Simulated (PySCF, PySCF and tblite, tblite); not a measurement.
# C₄H₁₀S₂Si: a path driven as ring inversion, and NMR exchange

How fast is ring inversion in C₄H₁₀S₂Si (`[SiH3]C[C@H]1CSCS1`), and when do the exchanging lines merge?

Programs: PySCF 2.14.0 with density-fitted response routines of our own, and tblite 0.8.0. All values are computed, except where a source is named. Atoms count from 0 throughout.

## 1. The starting structure

17 atoms, charge 0, multiplicity 1; geometry from: force field or distance geometry start.

Bonds of the start (Å): C1–C2 1.56, C1–H10 1.09, C1–H11 1.09, C2–C3 1.52, C2–H12 1.11, C2–S6 1.82, C3–H13 1.11, C3–H14 1.09, C3–S4 1.80, C5–H15 1.09, C5–H16 1.10, C5–S6 1.81, S4–C5 1.80, Si0–C1 1.87, Si0–H7 1.49, Si0–H8 1.49, Si0–H9 1.48.

## 2. GFN2-xTB relaxation, start minimum

The job: settings as JSON, then the geometry in Å.

```
{"job": {"xc": "GFN2-xTB", "basis": "xTB", "kind": "relax"}, "charge": 0, "multiplicity": 1}
Si    -2.234100     1.178800     0.643800
C     -0.978800     0.261400    -0.388700
C      0.010500    -0.654600     0.396900
C      0.734100    -1.636700    -0.516500
S      2.016100    -0.778500    -1.446300
C      2.418700     0.453100    -0.193500
S      1.317900     0.300600     1.230000
H     -3.193600     1.874600    -0.253800
H     -2.994200     0.213800     1.484000
H     -1.604000     2.196000     1.518800
H     -0.441200     0.977800    -1.007300
H     -1.555600    -0.373600    -1.067900
H     -0.553500    -1.215700     1.165300
H      1.223800    -2.426300     0.086700
H      0.044800    -2.138100    -1.194500
H      2.322500     1.456100    -0.606900
H      3.459700     0.323400     0.138300
```

Launch:

```bash
$ OMP_NUM_THREADS=1 python ens_run.py task.json out
```

The driver reads the study from task.json and runs its stages one after another.

Log:

```text
step      E/eV     max force
  0    -595.15435    1.430
  1    -595.22437    0.524
  2    -595.24302    0.291
  3    -595.24979    0.222
  4    -595.25544    0.165
  5    -595.25880    0.139
  6    -595.26180    0.201
  7    -595.26420    0.155
  8    -595.26606    0.098
  9    -595.26735    0.090
 10    -595.26851    0.093
 11    -595.26972    0.092
 12    -595.27103    0.110
 13    -595.27245    0.112
 14    -595.27412    0.102
 15    -595.27605    0.125
 16    -595.27785    0.093
 17    -595.27909    0.092
 18    -595.27985    0.065
 19    -595.28042    0.059
 20    -595.28102    0.063
 21    -595.28175    0.082
 22    -595.28269    0.092
 23    -595.28379    0.084
 24    -595.28481    0.072
 25    -595.28556    0.061
 26    -595.28610    0.072
 27    -595.28664    0.065
 28    -595.28722    0.070
 29    -595.28769    0.052
 30    -595.28804    0.045
 31    -595.28838    0.044
 32    -595.28878    0.053
 33    -595.28922    0.059
 34    -595.28961    0.042
 35    -595.28998    0.061
 36    -595.29042    0.080
 37    -595.29109    0.089
 38    -595.29196    0.075
 39    -595.29280    0.082
 40    -595.29345    0.065
 41    -595.29397    0.061
 42    -595.29457    0.075
 43    -595.29529    0.074
 44    -595.29604    0.090
 45    -595.29672    0.064
 46    -595.29734    0.067
 47    -595.29793    0.065
 48    -595.29842    0.064
 49    -595.29876    0.050
 50    -595.29900    0.039
 51    -595.29922    0.039
 52    -595.29944    0.046
 53    -595.29965    0.048
 54    -595.29983    0.032
 55    -595.29999    0.037
 56    -595.30017    0.036
 57    -595.30036    0.048
 58    -595.30054    0.038
 59    -595.30066    0.024
 60    -595.30072    0.018
 61    -595.30077    0.017
 62    -595.30081    0.021
 63    -595.30086    0.020
 64    -595.30090    0.015
 65    -595.30094    0.019
 66    -595.30100    0.019
 67    -595.30108    0.023
 68    -595.30118    0.025
 69    -595.30128    0.026
 70    -595.30138    0.028
 71    -595.30153    0.034
 72    -595.30178    0.053
 73    -595.30217    0.064
 74    -595.30253    0.048
 75    -595.30273    0.029
 76    -595.30287    0.026
 77    -595.30295    0.023
 78    -595.30309    0.028
 79    -595.30322    0.030
 80    -595.30332    0.028
 81    -595.30343    0.031
 82    -595.30359    0.034
 83    -595.30384    0.043
 84    -595.30418    0.050
 85    -595.30454    0.052
 86    -595.30493    0.063
 87    -595.30546    0.068
 88    -595.30629    0.095
 89    -595.30736    0.135
 90    -595.30814    0.144
 91    -595.30965    0.076
 92    -595.31051    0.071
 93    -595.31133    0.077
 94    -595.31245    0.096
 95    -595.31373    0.082
 96    -595.31484    0.093
 97    -595.31548    0.086
 98    -595.31624    0.108
 99    -595.31696    0.057
100    -595.31791    0.050
101    -595.31854    0.058
102    -595.31915    0.053
103    -595.31963    0.046
104    -595.31999    0.050
105    -595.32018    0.036
106    -595.32032    0.026
107    -595.32040    0.019
108    -595.32046    0.023
109    -595.32053    0.026
110    -595.32058    0.017
111    -595.32063    0.013
112    -595.32067    0.015
113    -595.32072    0.018
114    -595.32075    0.017
115    -595.32078    0.011
116    -595.32082    0.011
117    -595.32085    0.011
118    -595.32088    0.010
119    -595.32091    0.012
120    -595.32094    0.014
121    -595.32098    0.013
122    -595.32102    0.010
123    -595.32105    0.011
124    -595.32108    0.012
125    -595.32112    0.018
126    -595.32117    0.024
127    -595.32123    0.023
128    -595.32128    0.020
129    -595.32134    0.019
130    -595.32142    0.021
131    -595.32153    0.032
132    -595.32165    0.033
133    -595.32176    0.029
134    -595.32185    0.023
135    -595.32193    0.022
136    -595.32202    0.028
137    -595.32211    0.024
138    -595.32217    0.017
139    -595.32220    0.012
140    -595.32222    0.012
141    -595.32224    0.010
142    -595.32225    0.005
143    -595.32225    0.004
144    -595.32226    0.004
145    -595.32226    0.003
```

The energy fell by 0.168 eV, and the atoms moved 0.53 Å (root mean square).

## 3. Relaxed scan, ring torsion 1 driven

The job: settings as JSON, then the geometry in Å.

```
{"job": {"xc": "GFN2-xTB", "basis": "xTB", "coordinate": [["t", [2, 3, 4, 5], 1.0]], "kind": "drive"}, "charge": 0, "multiplicity": 1}
Si    -1.841692     1.362961     0.632379
C     -1.052690     0.033399    -0.486524
C     -0.128640    -0.900337     0.272897
C      0.800609    -1.696526    -0.624839
S      2.064043    -0.563871    -1.300857
C      2.039978     0.626663     0.090576
S      0.979576     0.000666     1.414902
H     -3.008071     1.875257    -0.087703
H     -2.240715     0.740168     1.892697
H     -0.895418     2.452029     0.868512
H     -0.492925     0.513426    -1.291939
H     -1.826285    -0.569204    -0.967033
H     -0.704297    -1.574005     0.912527
H      1.315000    -2.482046    -0.068906
H      0.274944    -2.131743    -1.473930
H      1.661541     1.580476    -0.275589
H      3.048043     0.744717     0.481441
```

Log:

```text
point  coordinate     E/eV
  0     14.100     -595.30723
  1      0.400     -595.27277
  2    -13.500     -595.23302
  3    -27.700     -595.21351
```

The highest point is number 3, 2.2 kcal/mol above the first.

## 4. Relaxed scan, ring torsion 0 driven

The job: settings as JSON, then the geometry in Å.

```
{"job": {"xc": "GFN2-xTB", "basis": "xTB", "coordinate": [["t", [6, 2, 3, 4], 1.0]], "kind": "drive"}, "charge": 0, "multiplicity": 1}
Si    -1.845153     1.362144     0.626120
C     -1.056853     0.024835    -0.484185
C     -0.125283    -0.898907     0.278453
C      0.803569    -1.697922    -0.617231
S      2.059982    -0.565501    -1.306705
C      2.034848     0.636581     0.074846
S      0.983847     0.015819     1.408751
H     -3.012741     1.869301    -0.095877
H     -2.242457     0.748118     1.891349
H     -0.898801     2.453514     0.851079
H     -0.503432     0.499900    -1.296920
H     -1.830855    -0.584681    -0.955208
H     -0.695115    -1.570239     0.925734
H      1.322930    -2.477599    -0.057743
H      0.276325    -2.141245    -1.461086
H      1.649153     1.584888    -0.297964
H      3.043822     0.764127     0.460383
```

Log:

```text
point  coordinate     E/eV
  0    -36.900     -595.29092
  1    -22.300     -595.24583
  2     -7.400     -595.21924
  3      7.500     -595.21953
  4     22.200     -595.24479
  5     36.700     -595.27402
  6     50.900     -595.27782
```

The highest point is number 2, 1.7 kcal/mol above the first.

## 5. Relaxed scan, ring torsion 3 driven

The job: settings as JSON, then the geometry in Å.

```
{"job": {"xc": "GFN2-xTB", "basis": "xTB", "coordinate": [["t", [4, 5, 6, 2], 1.0]], "kind": "drive"}, "charge": 0, "multiplicity": 1}
Si    -2.338159     1.137710     0.773490
C     -1.300307     0.038239    -0.390455
C      0.010512    -0.419584     0.221724
C      0.774690    -1.359933    -0.695049
S      2.473451    -1.512766    -0.076690
C      2.659733     0.281853    -0.030159
S      1.107647     1.019878     0.589418
H     -3.592911     1.424236     0.077497
H     -2.599423     0.379513     1.998373
H     -1.611484     2.367754     1.069068
H     -1.087399     0.573695    -1.317833
H     -1.873439    -0.851093    -0.664260
H     -0.164850    -0.908718     1.184293
H      0.331400    -2.354266    -0.702646
H      0.814631    -0.968800    -1.714264
H      2.858132     0.657158    -1.034262
H      3.470048     0.545613     0.643967
```

Log:

```text
point  coordinate     E/eV
  0     -7.800     -595.27744
  1      4.900     -595.26383
  2     17.700     -595.26378
  3     30.400     -595.26956
```

The highest point is number 2, 0.3 kcal/mol above the first.

## 6. Nudged elastic band, leg 1

The job: settings as JSON, then the geometry in Å.

```
{"job": {"xc": "GFN2-xTB", "basis": "xTB", "kind": "neb"}, "charge": 0, "multiplicity": 1}
Si    -1.841692     1.362961     0.632379
C     -1.052690     0.033399    -0.486524
C     -0.128640    -0.900337     0.272897
C      0.800609    -1.696526    -0.624839
S      2.064043    -0.563871    -1.300857
C      2.039978     0.626663     0.090576
S      0.979576     0.000666     1.414902
H     -3.008071     1.875257    -0.087703
H     -2.240715     0.740168     1.892697
H     -0.895418     2.452029     0.868512
H     -0.492925     0.513426    -1.291939
H     -1.826285    -0.569204    -0.967033
H     -0.704297    -1.574005     0.912527
H      1.315000    -2.482046    -0.068906
H      0.274944    -2.131743    -1.473930
H      1.661541     1.580476    -0.275589
H      3.048043     0.744717     0.481441
```

Log:

```text
image   E - E0 / eV
  0       0.0000
  1       0.0343
  2       0.0286
  3       0.0726
  4       0.1006
  5       0.0775
  6       0.0372
```

The highest point is number 4, 2.3 kcal/mol above the first.

## 7. Saddle search, leg 1

The job: settings as JSON, then the geometry in Å.

```
{"job": {"xc": "GFN2-xTB", "basis": "xTB", "kind": "saddle"}, "charge": 0, "multiplicity": 1}
Si    -2.037144     1.292435     0.695942
C     -1.096110     0.075492    -0.437417
C     -0.052831    -0.744869     0.305079
C      0.792264    -1.599775    -0.650887
S      2.567276    -1.166789    -0.613912
C      2.280307     0.502035     0.021953
S      1.031855     0.334646     1.316910
H     -3.298454     1.602022     0.020023
H     -2.291075     0.641585     1.979383
H     -1.254386     2.512799     0.871599
H     -0.613043     0.631467    -1.243989
H     -1.795725    -0.615764    -0.912949
H     -0.546790    -1.383274     1.041265
H      0.739448    -2.658534    -0.401659
H      0.446963    -1.461987    -1.676804
H      1.926789     1.159106    -0.771801
H      3.200656     0.879407     0.457265
```

Log:

```text
step      E/eV     max force
  0    -595.22161   0.0081
  1    -595.22101   0.0565
  2    -595.22132   0.0136
  3    -595.22118   0.0149
  4    -595.22123   0.0157
  5    -595.22147   0.0212
  6    -595.22171   0.0112
  7    -595.22187   0.0276
  8    -595.22181   0.0045
  9    -595.22191   0.0092
 10    -595.22196   0.0105
 11    -595.22199   0.0037
lowest wavenumbers (cm-1): -54.0 44.6 129.4 147.0 188.4 283.8
```

Point group C1; 1 imaginary mode, 54i cm⁻¹, carried by S4, C3, S6, Si0. Steps downhill from it reached both ends.

## 8. Nudged elastic band, leg 2

The job: settings as JSON, then the geometry in Å.

```
{"job": {"xc": "GFN2-xTB", "basis": "xTB", "kind": "neb"}, "charge": 0, "multiplicity": 1}
Si    -2.338159     1.137710     0.773490
C     -1.300307     0.038239    -0.390455
C      0.010512    -0.419584     0.221724
C      0.774690    -1.359933    -0.695049
S      2.473451    -1.512766    -0.076690
C      2.659733     0.281853    -0.030159
S      1.107647     1.019878     0.589418
H     -3.592911     1.424236     0.077497
H     -2.599423     0.379513     1.998373
H     -1.611484     2.367754     1.069068
H     -1.087399     0.573695    -1.317833
H     -1.873439    -0.851093    -0.664260
H     -0.164850    -0.908718     1.184293
H      0.331400    -2.354266    -0.702646
H      0.814631    -0.968800    -1.714264
H      2.858132     0.657158    -1.034262
H      3.470048     0.545613     0.643967
```

Log:

```text
image   E - E0 / eV
  0       0.0000
  1       0.0079
  2       0.0202
  3       0.0240
  4       0.0178
  5       0.0080
  6       0.0029
```

The highest point is number 3, 0.6 kcal/mol above the first.

## 9. Saddle search, leg 2

The job: settings as JSON, then the geometry in Å.

```
{"job": {"xc": "GFN2-xTB", "basis": "xTB", "kind": "saddle"}, "charge": 0, "multiplicity": 1}
Si    -2.324557     1.122556     0.824646
C     -1.357541    -0.016721    -0.362224
C      0.057377    -0.331197     0.089943
C      0.727977    -1.358748    -0.802813
S      2.479131    -1.488166    -0.331110
C      2.700593     0.281836     0.067153
S      1.115161     1.165706    -0.010494
H     -3.611352     1.401981     0.186558
H     -2.530281     0.393550     2.079052
H     -1.580112     2.354646     1.063332
H     -1.313088     0.432142    -1.356520
H     -1.893262    -0.962261    -0.471392
H      0.072139    -0.668954     1.130812
H      0.295491    -2.349233    -0.670664
H      0.664386    -1.065343    -1.852833
H      3.376252     0.741213    -0.652604
H      3.121684     0.346992     1.069158
```

Log:

```text
step      E/eV     max force
  0    -595.26104   0.0371
  1    -595.26486   0.0473
  2    -595.26630   0.1071
  3    -595.26600   0.0167
  4    -595.26703   0.0308
  5    -595.26777   0.0335
  6    -595.26825   0.0197
  7    -595.26835   0.0103
  8    -595.26837   0.0022
lowest wavenumbers (cm-1): -62.1 58.3 96.5 125.2 177.3 265.2
```

Point group C1; 1 imaginary mode, 62i cm⁻¹, carried by C5, S6, H16, H15. Steps downhill from it reached both ends.

## 10. Shieldings, start: B3LYP/pcSseg-1 in water

The job: settings as JSON, then the geometry in Å.

```
{"job": {"kind": "nmr", "xc": "B3LYP", "basis": "pcSseg-1", "solvent": "water", "pop": false}, "charge": 0, "multiplicity": 1}
Si    -1.841692     1.362961     0.632379
C     -1.052690     0.033399    -0.486524
C     -0.128640    -0.900337     0.272897
C      0.800609    -1.696526    -0.624839
S      2.064043    -0.563871    -1.300857
C      2.039978     0.626663     0.090576
S      0.979576     0.000666     1.414902
H     -3.008071     1.875257    -0.087703
H     -2.240715     0.740168     1.892697
H     -0.895418     2.452029     0.868512
H     -0.492925     0.513426    -1.291939
H     -1.826285    -0.569204    -0.967033
H     -0.704297    -1.574005     0.912527
H      1.315000    -2.482046    -0.068906
H      0.274944    -2.131743    -1.473930
H      1.661541     1.580476    -0.275589
H      3.048043     0.744717     0.481441
```

Log:

```text
coarse grid: 15416 points
cycle   1  E = -1244.2292040119  dE =  6.205e-01  |g| = 3.372e-01  |ddm| = 3.845e+00
cycle   2  E = -1244.2255429661  dE =  3.661e-03  |g| = 3.631e-01  |ddm| = 7.067e-01
cycle   3  E = -1244.2591299221  dE = -3.359e-02  |g| = 6.001e-02  |ddm| = 3.794e-01
cycle   4  E = -1244.2599667821  dE = -8.369e-04  |g| = 2.357e-02  |ddm| = 9.341e-02
cycle   5  E = -1244.2600846669  dE = -1.179e-04  |g| = 7.164e-03  |ddm| = 2.795e-02
cycle   6  E = -1244.2600967639  dE = -1.210e-05  |g| = 1.487e-03  |ddm| = 6.911e-03
cycle   7  E = -1244.2600972122  dE = -4.483e-07  |g| = 3.921e-04  |ddm| = 1.721e-03
final grid: 133976 points
cycle   8  E = -1244.3100608763  dE = -2.922e-05  |g| = 5.280e-03  |ddm| = 2.271e-02
cycle   9  E = -1244.3100538876  dE =  6.989e-06  |g| = 7.398e-03  |ddm| = 1.110e-02
cycle  10  E = -1244.3100678244  dE = -1.394e-05  |g| = 7.062e-04  |ddm| = 6.979e-03
cycle  11  E = -1244.3100679324  dE = -1.080e-07  |g| = 1.376e-04  |ddm| = 9.452e-04
cycle  12  E = -1244.3100679361  dE = -3.673e-09  |g| = 5.698e-05  |ddm| = 1.610e-04
cycle  13  E = -1244.3100679368  dE = -7.440e-10  |g| = 1.418e-05  |ddm| = 5.671e-05
converged SCF energy = -1244.3100679368

GIAO shielding tensors (ppm)
atom      isotropic    diamagn.    paramagn.     s11        s22        s33       span
  0 Si     413.038     878.657    -465.618    387.499    404.227    447.388     59.888
  1 C      166.856     250.887     -84.031    135.933    171.072    193.564     57.630
  2 C      120.272     249.145    -128.873     90.342    132.782    137.691     47.349
  3 C      128.021     248.379    -120.359     90.319    132.443    161.300     70.981
  4 S      468.482    1055.687    -587.204    188.971    445.997    770.479    581.507
  5 C      140.513     251.967    -111.454     90.292    156.307    174.941     84.649
  6 S      406.036    1057.787    -651.751    224.183    352.161    641.763    417.580
  7 H       28.229      28.576      -0.347     24.705     25.518     34.465      9.760
  8 H       28.232      29.352      -1.120     24.620     26.706     33.372      8.752
  9 H       28.025      29.175      -1.150     23.621     28.037     32.418      8.797
 10 H       30.117      31.229      -1.112     24.541     32.154     33.654      9.114
 11 H       30.603      30.687      -0.084     24.431     28.694     38.684     14.253
 12 H       27.887      31.506      -3.620     23.991     25.388     34.281     10.290
 13 H       28.258      29.719      -1.460     21.893     26.288     36.593     14.699
 14 H       28.623      29.688      -1.065     23.529     26.173     36.168     12.639
 15 H       27.746      31.034      -3.288     22.002     25.728     35.509     13.507
 16 H       27.745      29.079      -1.333     21.311     25.469     36.457     15.146
```

Wall time 22 s (1 thread of Arm Neoverse V2, shared host); peak memory 0.92 GiB.

In short: HOMO -6.29 eV, LUMO -0.14 eV; dipole 1.60 D.

## 11. Shieldings, saddle of leg 1: B3LYP/pcSseg-1 in water

The job: settings as JSON, then the geometry in Å.

```
{"job": {"kind": "nmr", "xc": "B3LYP", "basis": "pcSseg-1", "solvent": "water", "pop": false}, "charge": 0, "multiplicity": 1}
Si    -2.113003     1.254123     0.710866
C     -1.080838     0.108399    -0.415506
C     -0.023644    -0.688392     0.333075
C      0.783364    -1.590456    -0.614036
S      2.574109    -1.236625    -0.582111
C      2.340936     0.476949    -0.055037
S      1.101478     0.427953     1.259048
H     -3.274909     1.669947    -0.076739
H     -2.535408     0.487543     1.882649
H     -1.330177     2.421663     1.103805
H     -0.598118     0.700700    -1.196286
H     -1.741178    -0.598121    -0.924659
H     -0.498264    -1.291074     1.110864
H      0.681712    -2.642770    -0.353021
H      0.444632    -1.448026    -1.641674
H      1.994545     1.089241    -0.887047
H      3.274764     0.858948     0.345808
```

Log:

```text
coarse grid: 15416 points
cycle   1  E = -1244.2251694779  dE =  6.042e-01  |g| = 3.367e-01  |ddm| = 3.830e+00
cycle   2  E = -1244.2216126823  dE =  3.557e-03  |g| = 3.629e-01  |ddm| = 7.180e-01
cycle   3  E = -1244.2553363211  dE = -3.372e-02  |g| = 5.733e-02  |ddm| = 3.778e-01
cycle   4  E = -1244.2561017102  dE = -7.654e-04  |g| = 2.375e-02  |ddm| = 9.105e-02
cycle   5  E = -1244.2562236313  dE = -1.219e-04  |g| = 6.905e-03  |ddm| = 2.891e-02
cycle   6  E = -1244.2562347392  dE = -1.111e-05  |g| = 1.741e-03  |ddm| = 7.001e-03
cycle   7  E = -1244.2562353833  dE = -6.441e-07  |g| = 3.943e-04  |ddm| = 1.949e-03
final grid: 133976 points
cycle   8  E = -1244.3067100460  dE = -2.799e-05  |g| = 5.369e-03  |ddm| = 2.324e-02
cycle   9  E = -1244.3067031410  dE =  6.905e-06  |g| = 7.405e-03  |ddm| = 1.174e-02
cycle  10  E = -1244.3067172837  dE = -1.414e-05  |g| = 7.407e-04  |ddm| = 7.147e-03
cycle  11  E = -1244.3067174040  dE = -1.203e-07  |g| = 1.469e-04  |ddm| = 9.486e-04
cycle  12  E = -1244.3067174083  dE = -4.274e-09  |g| = 5.987e-05  |ddm| = 1.593e-04
cycle  13  E = -1244.3067174091  dE = -8.131e-10  |g| = 1.400e-05  |ddm| = 5.842e-05
converged SCF energy = -1244.3067174091

GIAO shielding tensors (ppm)
atom      isotropic    diamagn.    paramagn.     s11        s22        s33       span
  0 Si     408.524     878.864    -470.341    380.837    394.101    450.633     69.796
  1 C      157.223     250.505     -93.282    133.491    157.766    180.411     46.920
  2 C      121.482     249.121    -127.639     71.210    144.859    148.377     77.167
  3 C      130.180     246.543    -116.363     81.438    142.344    166.758     85.319
  4 S      376.804    1055.102    -678.298    117.660    380.641    632.109    514.450
  5 C      134.846     252.105    -117.258     90.667    147.743    166.130     75.463
  6 S      354.868    1057.864    -702.995    140.924    350.329    573.352    432.429
  7 H       28.128      28.511      -0.383     24.584     25.580     34.219      9.636
  8 H       28.260      29.276      -1.016     24.919     26.526     33.336      8.416
  9 H       27.842      29.112      -1.271     23.568     28.048     31.909      8.341
 10 H       30.591      31.769      -1.179     26.149     31.184     34.439      8.290
 11 H       30.524      31.009      -0.485     24.533     29.545     37.494     12.961
 12 H       27.702      32.147      -4.445     24.260     25.573     33.273      9.012
 13 H       28.011      28.892      -0.880     22.395     26.612     35.027     12.632
 14 H       28.667      30.124      -1.457     21.986     29.104     34.910     12.924
 15 H       27.515      30.805      -3.290     20.817     26.361     35.366     14.549
 16 H       28.098      29.145      -1.046     22.265     25.493     36.537     14.271
```

Run time: 21 s. Hardware: 1 thread of Arm Neoverse V2, shared host; peak memory 0.96 GiB.

This run: HOMO -6.15 eV, LUMO -0.15 eV; dipole 2.38 D.

[end of part 1 of 3]
